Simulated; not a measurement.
# Ti2W3: a closer look at a trial structure, part 3 of 3

This session takes a relaxed cell of Ti2W3 and sets out to see whether it has a gap, which orbitals make up the states near it and how charge is shared, tighten the relaxation, test it by its phonons and get its elastic tensor.

DFT PBE, scalar-relativistic, plane waves, PAW. The steps go on from the part before.

## Step 4: Linear response at Γ

File input.yaml:

```yaml
crystal:
  lattice:
    - [-1.5919973897, 1.5919973897, 8.0741953579]
    - [1.5919973897, -1.5919973897, 8.0741953579]
    - [1.5919973897, 1.5919973897, -8.0741953579]
  atoms:
    - { symbol: Ti, position: [0.1943967767, 0.1943967767, 0.0] }
    - { symbol: Ti, position: [0.8056032233, 0.8056032233, 0.0] }
    - { symbol: W, position: [0.0, 0.0, 0.0] }
    - { symbol: W, position: [0.5983075246, 0.5983075246, 0.0] }
    - { symbol: W, position: [0.4016924754, 0.4016924754, 0.0] }
basis:
  ecutwfc: 420
kpoints:
  mp_grid: { grid: [16, 16, 16] }
hamiltonian:
  xc: pbe
scf:
  occupations: { method: fermi_dirac, width: 0.15 }
output:
  eigenvalues: true
phonons:
  method: dfpt
  eigenvectors: true
```

Run with:

```
$ dft run input.yaml --threads 1 --pin off --max-ram 3072MiB --backend cpu --events-out ev --progress --plain --runs-dir out
```

The log of the run:

```text
Warning: RAYON_NUM_THREADS=1 ignored (pool sized by the plan → 1); use --threads N
band count auto-derived: 41 (N_el = 66.0; filled up to band 33; 40 by the electrons, moments and atoms)
zone centre: on kpoints.mp_grid the ground state, and the responses unless they are solved on pairs of k-points, stand on 621 of the mesh's 4096 k-points, reduced under 4 symmetry operations, with k and −k counted as one. Each operation leaves every solved displacement unchanged or reverses it
Engine: dft, x86_64-unknown-linux-gnu
Pseudopotentials: kind: paw
Pseudopotential: Ti, paw, valence charge 12, recommended cutoff 420 eV (normal), Ti.paw
Pseudopotential: W, paw, valence charge 14, recommended cutoff 420 eV (normal), W.paw
Functional definition: PBE
  parameter kappa = 0.804
  parameter beta = 0.06672455060314922
  exchange = pbe_x(kappa = kappa, mu = beta*pi^2/3)
  correlation = pbe_c(beta = beta)
Crystal: 5 atoms, lattice volume = 81.855 Å³
Basis set: ecut = 420 eV, 1615 PW (Γ), exchange–correlation on 120×120×120 points (8 copies of the dense FFT grid, shifted against one another)
Bands: 41, of which v1, the nominal top of the filled ones, is band 33 counted from 1 (32 counted from 0)
Symmetry: 16 space group operations
k-points: 621 of 4096 (irreducible under 4 space group operations, time reversal used)
Non-local potential: Ti, projectors of the file, l = 0: 3, l = 1: 2, l = 2: 3, l = 3: 1
Non-local potential: W, projectors of the file, l = 0: 3, l = 1: 2, l = 2: 2, l = 3: 1
PAW form: soft (Blöchl's): semilocal exchange-correlation on the pseudo side does not see the compensation charge
PAW one-centre angular grid: Ti, 590 points (default); XC on 64 Gauss nodes
PAW one-centre angular grid: W, 590 points (default); XC on 64 Gauss nodes
Initial density: superposition of atomic densities (neutral atoms: chi_scale 0, normalization atom), corrected by the library's trained network
Initial wavefunctions: pseudopotential atomic-orbital guess
Functional: x = pbe(κ = 0.804, μ = 0.2195149727645171), c = pbe(β = 0.06672455060314922)
SCF iter   1: F=—  HF=-36154.020243 eV  |F-HF|=—  |Δ(HF+E_count)|=         —  Δρ=6.65e-3  dr2=1.67e-1  ethr=1.77e-3  ⟨swp⟩=4.0  Hψ=93008  notcnv=0
preconditioner: auto → Kerker (q_TF=auto, 2.632 Å⁻¹)  [metal: Δε(μ)=0.001 eV  Ē_g=4.267 eV  σ=0.150 eV  W_gap=0.00  n_scr=22 (ndim 8)  ℏωp=20.9 eV  f_vac=0.000  D(μ)=5.71/eV (n_scr^D=60)]
SCF iter   2: F=—  HF=-36154.010206 eV  |F-HF|=—  |Δ(HF+E_count)|=   1.00e-2  Δρ=3.51e-3  dr2=5.16e-2  ethr=2.53e-4  ⟨swp⟩=1.0  Hψ=30433  notcnv=0
SCF iter   3: F=—  HF=-36154.006389 eV  |F-HF|=—  |Δ(HF+E_count)|=   3.82e-3  Δρ=4.05e-4  dr2=1.46e-4  ethr=7.82e-5  ⟨swp⟩=1.7  Hψ=27070  notcnv=0
SCF iter   4: F=—  HF=-36154.006360 eV  |F-HF|=—  |Δ(HF+E_count)|=   2.86e-5  Δρ=1.02e-4  dr2=2.61e-5  ethr=2.22e-7  ⟨swp⟩=2.1  Hψ=45926  notcnv=0
SCF iter   5: F=—  HF=-36154.006358 eV  |F-HF|=—  |Δ(HF+E_count)|=   2.66e-6  Δρ=2.39e-5  dr2=5.06e-7  ethr=3.96e-8  ⟨swp⟩=1.7  Hψ=28530  notcnv=0
SCF iter   6: F=—  HF=-36154.006430 eV  |F-HF|=—  |Δ(HF+E_count)|=   7.23e-5  Δρ=5.56e-6  dr2=1.95e-8  ethr=7.67e-10  ⟨swp⟩=2.0  Hψ=34706  notcnv=0
SCF iter   7: F=—  HF=-36154.006430 eV  |F-HF|=—  |Δ(HF+E_count)|=   3.15e-9  Δρ=1.18e-6  dr2=1.53e-9  ethr=2.96e-11  ⟨swp⟩=2.0  Hψ=45042  notcnv=0
SCF iter   8: F=—  HF=-36154.006430 eV  |F-HF|=—  |Δ(HF+E_count)|=  1.46e-11  Δρ=1.83e-7  dr2=3.98e-11  ethr=2.32e-12  ⟨swp⟩=1.6  Hψ=26022  notcnv=0
SCF iter   9: F=-36154.006430 eV  HF=-36154.006430 eV  |F-HF|=0.00e0  |Δ(HF+E_count)|=  7.28e-12  Δρ=4.68e-8  dr2=3.07e-12  ethr=1.00e-12  ⟨swp⟩=6.6  Hψ=103242  notcnv=0
SCF 1 converged in 9 iterations: F = -36154.006430 eV  dr2 = 3.07e-12
DFPT response loops at Γ: preconditioner auto → Kerker (q_TF=auto, 2.632 Å⁻¹) (partly filled bands, converged f_vac=0.000); β = 1.00, the filter's whole step (`scf.mixing.beta` (0.50) is not read by the response loops under this deck's `scf.mixing.preconditioner`; to damp them name `kerker` or `kerker_dos`, under which they read `scf.mixing.beta`, and type it under 1.00, their step now; both keys bind the ground state too); Broyden in place of MSR1
the run's response loops start from zero, take more passes and end by a threshold: the memory limit or budget leaves too little room for the subspace of the ground state's own states beside the solves, or none could be made (phonons.method)
```

Run time: 17 min. Hardware: 1 thread of Intel Xeon 6975P-C (Granite Rapids), shared host.

Time ran out before the run ended; nothing from it is used below.

## Step 5: Strained cells: the elastic tensor

Changes to input.yaml since step 4:

```diff
@@ -20,5 +20,8 @@
 output:
+  forces: true
+  stress: true
   eigenvalues: true
-phonons:
-  method: dfpt
-  eigenvectors: true
+elastic:
+  mode: relaxed_ion
+  amplitude: 0.005
+  stencil: two_point
```

Run with:

```
$ dft run input.yaml --threads 1 --pin off --max-ram 3072MiB --backend cpu --events-out ev --progress --plain --runs-dir out
```

The log of the run:

```text
Warning: RAYON_NUM_THREADS=1 ignored (pool sized by the plan → 1); use --threads N
band count auto-derived: 44 (N_el = 66.0; filled up to band 33; 40 by the electrons, moments and atoms)
[... 9 set-up lines as earlier in the session ...]
Crystal: 5 atoms, lattice volume = 81.855 Å³
Basis set: ecut = 420 eV, 1615 PW (Γ), exchange–correlation on 120×120×120 points (8 copies of the dense FFT grid, shifted against one another)
Bands: 44, of which v1, the nominal top of the filled ones, is band 33 counted from 1 (32 counted from 0)
[... 2 set-up lines as earlier in the session ...]
k-points: 349 of 4096
[... 8 set-up lines as earlier in the session ...]
SCF iter   1: F=—  HF=-36154.020095 eV  |F-HF|=—  |Δ(HF+E_count)|=         —  Δρ=6.64e-3  dr2=1.66e-1  ethr=1.77e-3  ⟨swp⟩=4.4  Hψ=55377  notcnv=0
preconditioner: auto → Kerker (q_TF=auto, 2.632 Å⁻¹)  [metal: Δε(μ)=0.001 eV  Ē_g=4.668 eV  σ=0.150 eV  W_gap=0.00  n_scr=22 (ndim 8)  ℏωp=20.9 eV  f_vac=0.000  D(μ)=5.71/eV (n_scr^D=60)]
SCF iter   2: F=—  HF=-36154.010614 eV  |F-HF|=—  |Δ(HF+E_count)|=   9.48e-3  Δρ=3.68e-3  dr2=5.73e-2  ethr=2.51e-4  ⟨swp⟩=1.0  Hψ=18148  notcnv=0
SCF iter   3: F=—  HF=-36154.006384 eV  |F-HF|=—  |Δ(HF+E_count)|=   4.23e-3  Δρ=3.80e-4  dr2=1.03e-4  ethr=8.68e-5  ⟨swp⟩=1.7  Hψ=15756  notcnv=0
SCF iter   4: F=—  HF=-36154.006347 eV  |F-HF|=—  |Δ(HF+E_count)|=   3.73e-5  Δρ=1.03e-4  dr2=2.78e-5  ethr=1.55e-7  ⟨swp⟩=2.0  Hψ=27630  notcnv=0
SCF iter   5: F=—  HF=-36154.006357 eV  |F-HF|=—  |Δ(HF+E_count)|=   1.09e-5  Δρ=2.36e-5  dr2=6.93e-7  ethr=4.21e-8  ⟨swp⟩=2.0  Hψ=16972  notcnv=0
SCF iter   6: F=—  HF=-36154.006430 eV  |F-HF|=—  |Δ(HF+E_count)|=   7.26e-5  Δρ=5.16e-6  dr2=2.60e-8  ethr=1.05e-9  ⟨swp⟩=2.0  Hψ=19587  notcnv=0
SCF iter   7: F=—  HF=-36154.006430 eV  |F-HF|=—  |Δ(HF+E_count)|=   2.84e-9  Δρ=1.01e-6  dr2=5.31e-10  ethr=3.93e-11  ⟨swp⟩=2.0  Hψ=21748  notcnv=0
SCF iter   8: F=—  HF=-36154.006430 eV  |F-HF|=—  |Δ(HF+E_count)|=  2.91e-11  Δρ=2.01e-7  dr2=2.73e-11  ethr=8.04e-13 (applied; sched 1.00e-12)  ⟨swp⟩=2.0  Hψ=22509  notcnv=0
SCF iter   9: F=—  HF=-36154.006430 eV  |F-HF|=—  |Δ(HF+E_count)|=  7.28e-12  Δρ=4.55e-8  dr2=1.72e-12  ethr=4.14e-14 (applied; sched 1.00e-12)  ⟨swp⟩=2.3  Hψ=23311  notcnv=0
SCF iter  10: F=-36154.006430 eV  HF=-36154.006430 eV  |F-HF|=0.00e0  |Δ(HF+E_count)|=    0.00e0  Δρ=1.01e-8  dr2=7.50e-14  ethr=1.00e-12  ⟨swp⟩=2.9  Hψ=52804  notcnv=0
SCF 1 converged in 10 iterations: F = -36154.006430 eV  dr2 = 7.50e-14
relax step   1: F+E_penalty+E_count = -36154.00643012 eV  Δ(F+E_penalty+E_count) = +0.000e0 eV  max|allowed force component| = 1.508e-4 eV/Å  Δτ_max = 0.0000 Å  (10 SCF iters, accepted)
[... 2 set-up lines as earlier in the session ...]
iter 1 solved again at ethr=2.79e-7 eV; its pass at ethr=3.10e-3 eV (dr2=1.84e-4 eV) is discarded
SCF iter   1: F=—  HF=-36154.006370 eV  |F-HF|=—  |Δ(HF+E_count)|=         —  Δρ=2.50e-4  dr2=3.83e-4  ethr=2.79e-7  ⟨swp⟩=3.0  Hψ=85996  notcnv=0
eigensolver tolerance schedule calibrated: the retry pair's looser diagonalisation under-reported the residual by θ = 0.52 (0.13/decade); ethr = c·dr2/N_el runs at the constant in force after the calibration composes with the one it found (an armed cap, an earlier calibration), c = 6.0e-2
preconditioner: auto → Kerker (q_TF=auto, 2.632 Å⁻¹)  [metal: Δε(μ)=0.003 eV  Ē_g=4.663 eV  σ=0.150 eV  W_gap=0.01  n_scr=22 (ndim 8)  ℏωp=20.9 eV  f_vac=0.000  D(μ)=5.74/eV (n_scr^D=60)]
SCF iter   2: F=—  HF=-36154.006354 eV  |F-HF|=—  |Δ(HF+E_count)|=   1.61e-5  Δρ=1.21e-4  dr2=1.09e-4  ethr=2.79e-7  ⟨swp⟩=1.0  Hψ=15356  notcnv=0
SCF iter   3: F=—  HF=-36154.006343 eV  |F-HF|=—  |Δ(HF+E_count)|=   1.10e-5  Δρ=1.33e-5  dr2=5.77e-7  ethr=1.00e-7  ⟨swp⟩=1.2  Hψ=15412  notcnv=0
SCF iter   4: F=—  HF=-36154.006430 eV  |F-HF|=—  |Δ(HF+E_count)|=   8.73e-5  Δρ=4.42e-6  dr2=2.80e-8  ethr=5.29e-10  ⟨swp⟩=2.0  Hψ=19666  notcnv=0
SCF iter   5: F=—  HF=-36154.006430 eV  |F-HF|=—  |Δ(HF+E_count)|=   4.91e-9  Δρ=9.07e-7  dr2=7.41e-10  ethr=2.57e-11  ⟨swp⟩=2.0  Hψ=20187  notcnv=0
SCF iter   6: F=—  HF=-36154.006430 eV  |F-HF|=—  |Δ(HF+E_count)|=  8.00e-11  Δρ=1.96e-7  dr2=2.97e-11  ethr=6.79e-13 (applied; sched 1.00e-12)  ⟨swp⟩=2.6  Hψ=26485  notcnv=0
SCF iter   7: F=—  HF=-36154.006430 eV  |F-HF|=—  |Δ(HF+E_count)|=  7.28e-12  Δρ=3.54e-8  dr2=2.79e-12  ethr=2.72e-14 (applied; sched 1.00e-12)  ⟨swp⟩=2.4  Hψ=23276  notcnv=0
SCF iter   8: F=—  HF=-36154.006430 eV  |F-HF|=—  |Δ(HF+E_count)|=  1.46e-11  Δρ=6.91e-9  dr2=1.41e-13  ethr=2.56e-15 (applied; sched 1.00e-12)  ⟨swp⟩=1.2  Hψ=15415  notcnv=0
SCF iter   9: F=-36154.006430 eV  HF=-36154.006430 eV  |F-HF|=7.28e-12  |Δ(HF+E_count)|=  7.28e-12  Δρ=1.60e-9  dr2=1.81e-15  ethr=1.00e-12  ⟨swp⟩=3.6  Hψ=40305  notcnv=0
SCF 2 converged in 9 iterations: F = -36154.006430 eV  dr2 = 1.81e-15
relax step   2: F+E_penalty+E_count = -36154.00643012 eV  Δ(F+E_penalty+E_count) = +2.256e-9 eV  max|allowed force component| = 1.576e-4 eV/Å  Δτ_max = 0.0000 Å  (9 SCF iters, rejected (line search))
[... 1 set-up line as earlier in the session ...]
iter 1 solved again at ethr=2.11e-10 eV; its pass at ethr=3.10e-3 eV (dr2=1.39e-7 eV) is discarded
SCF iter   1: F=—  HF=-36154.006419 eV  |F-HF|=—  |Δ(HF+E_count)|=         —  Δρ=5.27e-6  dr2=1.51e-7  ethr=2.11e-10  ⟨swp⟩=2.5  Hψ=58536  notcnv=0
preconditioner: auto → Kerker (q_TF=auto, 2.632 Å⁻¹)  [metal: Δε(μ)=0.004 eV  Ē_g=4.662 eV  σ=0.150 eV  W_gap=0.01  n_scr=22 (ndim 8)  ℏωp=20.9 eV  f_vac=0.000  D(μ)=5.74/eV (n_scr^D=60)]
SCF iter   2: F=—  HF=-36154.006430 eV  |F-HF|=—  |Δ(HF+E_count)|=   1.12e-5  Δρ=2.64e-6  dr2=4.35e-8  ethr=2.11e-10  ⟨swp⟩=1.2  Hψ=15431  notcnv=0
SCF iter   3: F=—  HF=-36154.006430 eV  |F-HF|=—  |Δ(HF+E_count)|=   2.57e-9  Δρ=3.58e-7  dr2=1.73e-10  ethr=6.59e-11  ⟨swp⟩=1.0  Hψ=15370  notcnv=0
SCF iter   4: F=—  HF=-36154.006430 eV  |F-HF|=—  |Δ(HF+E_count)|=  2.18e-11  Δρ=1.04e-7  dr2=2.15e-11  ethr=2.62e-13 (applied; sched 1.00e-12)  ⟨swp⟩=2.0  Hψ=18295  notcnv=0
SCF iter   5: F=—  HF=-36154.006430 eV  |F-HF|=—  |Δ(HF+E_count)|=  7.28e-12  Δρ=2.69e-8  dr2=8.16e-13  ethr=3.26e-14 (applied; sched 1.00e-12)  ⟨swp⟩=2.1  Hψ=18605  notcnv=0
iter 6 did not close the SCF: its close was put off for the readings that it lacked (scf_convergence_deferred on its scf_iter line)
SCF iter   6: F=-36154.006430 eV  HF=-36154.006430 eV  |F-HF|=1.46e-11  |Δ(HF+E_count)|=  7.28e-12  Δρ=8.08e-9  dr2=3.95e-14  ethr=1.24e-15 (applied; sched 1.00e-12)  ⟨swp⟩=2.1  Hψ=21786  notcnv=0
iter 7 did not close the SCF: its close was put off for the readings that it lacked (scf_convergence_deferred on its scf_iter line)
SCF iter   7: F=-36154.006430 eV  HF=-36154.006430 eV  |F-HF|=1.46e-11  |Δ(HF+E_count)|=  1.46e-11  Δρ=1.42e-9  dr2=1.41e-15  ethr=1.52e-16 (applied; sched 1.00e-12)  ⟨swp⟩=1.0  Hψ=15358  notcnv=0
iter 8 did not close the SCF: its close was put off for the readings that it lacked (scf_convergence_deferred on its scf_iter line)
SCF iter   8: F=-36154.006430 eV  HF=-36154.006430 eV  |F-HF|=7.28e-12  |Δ(HF+E_count)|=    0.00e0  Δρ=2.90e-10  dr2=1.02e-16  ethr=1.52e-16 (applied; sched 1.00e-12)  ⟨swp⟩=1.0  Hψ=15356  notcnv=0
iter 9 did not close the SCF: its close was put off for the readings that it lacked (scf_convergence_deferred on its scf_iter line)
SCF iter   9: F=-36154.006430 eV  HF=-36154.006430 eV  |F-HF|=0.00e0  |Δ(HF+E_count)|=  7.28e-12  Δρ=7.05e-11  dr2=6.44e-18  ethr=1.52e-16 (applied; sched 1.00e-12)  ⟨swp⟩=1.0  Hψ=15356  notcnv=0
SCF iter  10: F=-36154.006430 eV  HF=-36154.006430 eV  |F-HF|=0.00e0  |Δ(HF+E_count)|=  7.28e-12  Δρ=1.65e-11  dr2=7.92e-19  ethr=1.00e-12  ⟨swp⟩=1.0  Hψ=32112  notcnv=0
SCF 3 converged in 10 iterations: F = -36154.006430 eV  dr2 = 7.92e-19
relax step   3: F+E_penalty+E_count = -36154.00643012 eV  Δ(F+E_penalty+E_count) = -1.804e-9 eV  max|allowed force component| = 7.007e-5 eV/Å  Δτ_max = 0.0000 Å  (10 SCF iters, accepted)
[... 14 lines left out ...]
relax step   4: F+E_penalty+E_count = -36154.00643012 eV  Δ(F+E_penalty+E_count) = -2.619e-10 eV  max|allowed force component| = 1.154e-5 eV/Å  Δτ_max = 0.0000 Å  (9 SCF iters, accepted)
[... 38 lines left out ...]
relax step   1: F+E_penalty+E_count = -36154.00427940 eV  Δ(F+E_penalty+E_count) = +0.000e0 eV  max|allowed force component| = 2.327e-2 eV/Å  Δτ_max = 0.0000 Å  (11 SCF iters, accepted)
[... 12 lines left out ...]
relax step   2: F+E_penalty+E_count = -36154.00434409 eV  Δ(F+E_penalty+E_count) = -6.469e-5 eV  max|allowed force component| = 3.718e-4 eV/Å  Δτ_max = 0.0023 Å  (9 SCF iters, accepted)
[... 16 lines left out ...]
relax step   3: F+E_penalty+E_count = -36154.00434410 eV  Δ(F+E_penalty+E_count) = -1.340e-8 eV  max|allowed force component| = 1.320e-6 eV/Å  Δτ_max = 0.0000 Å  (10 SCF iters, accepted)
iter 1 solved again at ethr=1.00e-12 eV; its pass at ethr=3.10e-3 eV (dr2=4.49e-11 eV) is discarded
SCF iter   1: F=—  HF=-36154.004331 eV  |F-HF|=—  |Δ(HF+E_count)|=         —  Δρ=3.93e-7  dr2=2.96e-11  ethr=1.00e-12  ⟨swp⟩=2.6  Hψ=113621  notcnv=0
SCF iter   2: F=—  HF=-36154.004344 eV  |F-HF|=—  |Δ(HF+E_count)|=   1.34e-5  Δρ=1.70e-7  dr2=4.73e-12  ethr=4.48e-14 (applied; sched 1.00e-12)  ⟨swp⟩=3.0  Hψ=63126  notcnv=0
SCF iter   3: F=—  HF=-36154.004344 eV  |F-HF|=—  |Δ(HF+E_count)|=    0.00e0  Δρ=1.17e-7  dr2=2.35e-12  ethr=7.17e-15 (applied; sched 1.00e-12)  ⟨swp⟩=1.0  Hψ=27347  notcnv=0
SCF iter   4: F=—  HF=-36154.004344 eV  |F-HF|=—  |Δ(HF+E_count)|=    0.00e0  Δρ=6.52e-8  dr2=8.01e-13  ethr=3.56e-15 (applied; sched 1.00e-12)  ⟨swp⟩=1.4  Hψ=27639  notcnv=0
SCF iter   5: F=—  HF=-36154.004344 eV  |F-HF|=—  |Δ(HF+E_count)|=    0.00e0  Δρ=5.26e-8  dr2=5.29e-13  ethr=1.21e-15 (applied; sched 1.00e-12)  ⟨swp⟩=1.0  Hψ=27324  notcnv=0
SCF iter   6: F=—  HF=-36154.004344 eV  |F-HF|=—  |Δ(HF+E_count)|=    0.00e0  Δρ=4.49e-8  dr2=3.86e-13  ethr=8.01e-16 (applied; sched 1.00e-12)  ⟨swp⟩=1.0  Hψ=27325  notcnv=0
SCF iter   7: F=—  HF=-36154.004344 eV  |F-HF|=—  |Δ(HF+E_count)|=  7.28e-12  Δρ=2.50e-8  dr2=1.20e-13  ethr=5.84e-16 (applied; sched 1.00e-12)  ⟨swp⟩=1.3  Hψ=27502  notcnv=0
iter 8 did not close the SCF: its close was put off for the readings that it lacked (scf_convergence_deferred on its scf_iter line)
SCF iter   8: F=-36154.004344 eV  HF=-36154.004344 eV  |F-HF|=1.46e-11  |Δ(HF+E_count)|=  7.28e-12  Δρ=1.18e-8  dr2=2.70e-14  ethr=1.82e-16 (applied; sched 1.00e-12)  ⟨swp⟩=1.7  Hψ=29512  notcnv=0
iter 9 did not close the SCF: its close was put off for the readings that it lacked (scf_convergence_deferred on its scf_iter line)
SCF iter   9: F=-36154.004344 eV  HF=-36154.004344 eV  |F-HF|=7.28e-12  |Δ(HF+E_count)|=    0.00e0  Δρ=6.51e-9  dr2=8.19e-15  ethr=1.52e-16 (applied; sched 1.00e-12)  ⟨swp⟩=1.0  Hψ=27324  notcnv=0
iter 10 did not close the SCF: its close was put off for the readings that it lacked (scf_convergence_deferred on its scf_iter line)
SCF iter  10: F=-36154.004344 eV  HF=-36154.004344 eV  |F-HF|=0.00e0  |Δ(HF+E_count)|=  7.28e-12  Δρ=4.34e-11  dr2=1.32e-18  ethr=1.52e-16 (applied; sched 1.00e-12)  ⟨swp⟩=1.0  Hψ=27332  notcnv=0
iter 11 did not close the SCF: its close was put off for the readings that it lacked (scf_convergence_deferred on its scf_iter line)
SCF iter  11: F=-36154.004344 eV  HF=-36154.004344 eV  |F-HF|=1.46e-11  |Δ(HF+E_count)|=  7.28e-12  Δρ=1.94e-11  dr2=2.75e-19  ethr=1.52e-16 (applied; sched 1.00e-12)  ⟨swp⟩=1.0  Hψ=27324  notcnv=0
SCF iter  12: F=-36154.004344 eV  HF=-36154.004344 eV  |F-HF|=7.28e-12  |Δ(HF+E_count)|=  1.46e-11  Δρ=9.58e-12  dr2=4.69e-20  ethr=1.00e-12  ⟨swp⟩=1.0  Hψ=57153  notcnv=0
SCF 9 converged in 12 iterations: F = -36154.004344 eV  dr2 = 4.69e-20
Crystal: 5 atoms, lattice volume = 82.264 Å³
Basis set: ecut = 420 eV, 1623 PW (Γ), exchange–correlation on 120×120×120 points (8 copies of the dense FFT grid, shifted against one another)
iter 1 solved again at ethr=1.13e-4 eV; its pass at ethr=3.10e-3 eV (dr2=7.47e-2 eV) is discarded
SCF iter   1: F=—  HF=-36154.030672 eV  |F-HF|=—  |Δ(HF+E_count)|=         —  Δρ=1.10e-2  dr2=7.29e-2  ethr=1.13e-4  ⟨swp⟩=1.3  Hψ=124640  notcnv=0
preconditioner: auto → Kerker (q_TF=auto, 2.630 Å⁻¹)  [metal: Δε(μ)=0.000 eV  Ē_g=4.592 eV  σ=0.150 eV  W_gap=0.00  n_scr=22 (ndim 8)  ℏωp=20.9 eV  f_vac=0.000  D(μ)=5.81/eV (n_scr^D=60)]
SCF iter   2: F=—  HF=-36154.010079 eV  |F-HF|=—  |Δ(HF+E_count)|=   2.06e-2  Δρ=5.19e-3  dr2=1.71e-2  ethr=1.10e-4  ⟨swp⟩=2.7  Hψ=36487  notcnv=0
SCF iter   3: F=—  HF=-36154.004257 eV  |F-HF|=—  |Δ(HF+E_count)|=   5.82e-3  Δρ=4.17e-4  dr2=1.66e-4  ethr=2.58e-5  ⟨swp⟩=3.0  Hψ=52875  notcnv=0
SCF iter   4: F=—  HF=-36154.004254 eV  |F-HF|=—  |Δ(HF+E_count)|=   2.84e-6  Δρ=1.05e-4  dr2=8.77e-6  ethr=2.52e-7  ⟨swp⟩=2.0  Hψ=34904  notcnv=0
SCF iter   5: F=—  HF=-36154.004260 eV  |F-HF|=—  |Δ(HF+E_count)|=   6.09e-6  Δρ=1.92e-5  dr2=3.15e-7  ethr=1.33e-8  ⟨swp⟩=2.2  Hψ=38188  notcnv=0
SCF iter   6: F=—  HF=-36154.004333 eV  |F-HF|=—  |Δ(HF+E_count)|=   7.36e-5  Δρ=4.46e-6  dr2=1.62e-8  ethr=4.77e-10  ⟨swp⟩=2.7  Hψ=44097  notcnv=0
SCF iter   7: F=—  HF=-36154.004333 eV  |F-HF|=—  |Δ(HF+E_count)|=  8.44e-10  Δρ=1.25e-6  dr2=7.77e-10  ethr=2.45e-11  ⟨swp⟩=2.0  Hψ=38121  notcnv=0
SCF iter   8: F=—  HF=-36154.004333 eV  |F-HF|=—  |Δ(HF+E_count)|=  2.33e-10  Δρ=2.73e-7  dr2=8.45e-11  ethr=1.18e-12  ⟨swp⟩=2.0  Hψ=45366  notcnv=0
SCF iter   9: F=—  HF=-36154.004333 eV  |F-HF|=—  |Δ(HF+E_count)|=  1.46e-11  Δρ=5.71e-8  dr2=3.49e-12  ethr=1.28e-13 (applied; sched 1.00e-12)  ⟨swp⟩=1.5  Hψ=27939  notcnv=0
SCF iter  10: F=—  HF=-36154.004333 eV  |F-HF|=—  |Δ(HF+E_count)|=  1.46e-11  Δρ=1.49e-8  dr2=1.86e-13  ethr=5.29e-15 (applied; sched 1.00e-12)  ⟨swp⟩=2.8  Hψ=43704  notcnv=0
SCF iter  11: F=-36154.004333 eV  HF=-36154.004333 eV  |F-HF|=0.00e0  |Δ(HF+E_count)|=  7.28e-12  Δρ=2.58e-9  dr2=4.53e-15  ethr=1.00e-12  ⟨swp⟩=3.8  Hψ=72959  notcnv=0
SCF 10 converged in 11 iterations: F = -36154.004333 eV  dr2 = 4.53e-15
relax step   1: F+E_penalty+E_count = -36154.00433349 eV  Δ(F+E_penalty+E_count) = +0.000e0 eV  max|allowed force component| = 2.204e-2 eV/Å  Δτ_max = 0.0000 Å  (11 SCF iters, accepted)
iter 1 solved again at ethr=3.90e-6 eV; its pass at ethr=3.10e-3 eV (dr2=2.57e-3 eV) is discarded
SCF iter   1: F=—  HF=-36154.004461 eV  |F-HF|=—  |Δ(HF+E_count)|=         —  Δρ=6.87e-4  dr2=2.55e-3  ethr=3.90e-6  ⟨swp⟩=1.0  Hψ=91277  notcnv=0
preconditioner: auto → Kerker (q_TF=auto, 2.630 Å⁻¹)  [metal: Δε(μ)=0.002 eV  Ē_g=4.641 eV  σ=0.150 eV  W_gap=0.00  n_scr=22 (ndim 8)  ℏωp=20.9 eV  f_vac=0.000  D(μ)=5.76/eV (n_scr^D=60)]
SCF iter   2: F=—  HF=-36154.004357 eV  |F-HF|=—  |Δ(HF+E_count)|=   1.04e-4  Δρ=3.42e-4  dr2=7.33e-4  ethr=3.87e-6  ⟨swp⟩=1.0  Hψ=27324  notcnv=0
SCF iter   3: F=—  HF=-36154.004312 eV  |F-HF|=—  |Δ(HF+E_count)|=   4.54e-5  Δρ=3.64e-5  dr2=2.22e-6  ethr=1.11e-6  ⟨swp⟩=1.1  Hψ=27383  notcnv=0
SCF iter   4: F=—  HF=-36154.004394 eV  |F-HF|=—  |Δ(HF+E_count)|=   8.23e-5  Δρ=7.84e-6  dr2=5.21e-8  ethr=3.36e-9  ⟨swp⟩=2.0  Hψ=34591  notcnv=0
SCF iter   5: F=—  HF=-36154.004394 eV  |F-HF|=—  |Δ(HF+E_count)|=   5.35e-9  Δρ=2.01e-6  dr2=4.50e-9  ethr=7.89e-11  ⟨swp⟩=2.1  Hψ=35823  notcnv=0
SCF iter   6: F=—  HF=-36154.004394 eV  |F-HF|=—  |Δ(HF+E_count)|=  4.51e-10  Δρ=4.40e-7  dr2=1.34e-10  ethr=6.82e-12  ⟨swp⟩=2.3  Hψ=38508  notcnv=0
SCF iter   7: F=—  HF=-36154.004394 eV  |F-HF|=—  |Δ(HF+E_count)|=  1.46e-11  Δρ=1.10e-7  dr2=3.28e-11  ethr=2.03e-13 (applied; sched 1.00e-12)  ⟨swp⟩=2.0  Hψ=39297  notcnv=0
SCF iter   8: F=—  HF=-36154.004394 eV  |F-HF|=—  |Δ(HF+E_count)|=    0.00e0  Δρ=1.63e-8  dr2=2.55e-13  ethr=4.97e-14 (applied; sched 1.00e-12)  ⟨swp⟩=1.1  Hψ=27412  notcnv=0
```

It took 10 min on 1 thread of Intel Xeon 6975P-C (Granite Rapids), shared host.

Time ran out before the run ended; nothing from it is used below.

## Step 6: Summary of results

This closing draws on all 3 parts.

| quantity | value |
| --- | --- |
| gap | none (metal) |
| states at the Fermi level | 6.49 per eV per cell |
| Bader charges | Ti +0.81, W -0.79 to -0.05 e |

What this shows: There is no gap at this level. Of the projected weight within 0.25 eV of the Fermi level, the largest part is Ti 3d (61 %) and W 5d (32 %). Bader charges reach 0.8 e, so charge transfer in this metal is moderate. These runs have no spin-orbit coupling; with W it would split and shift bands.
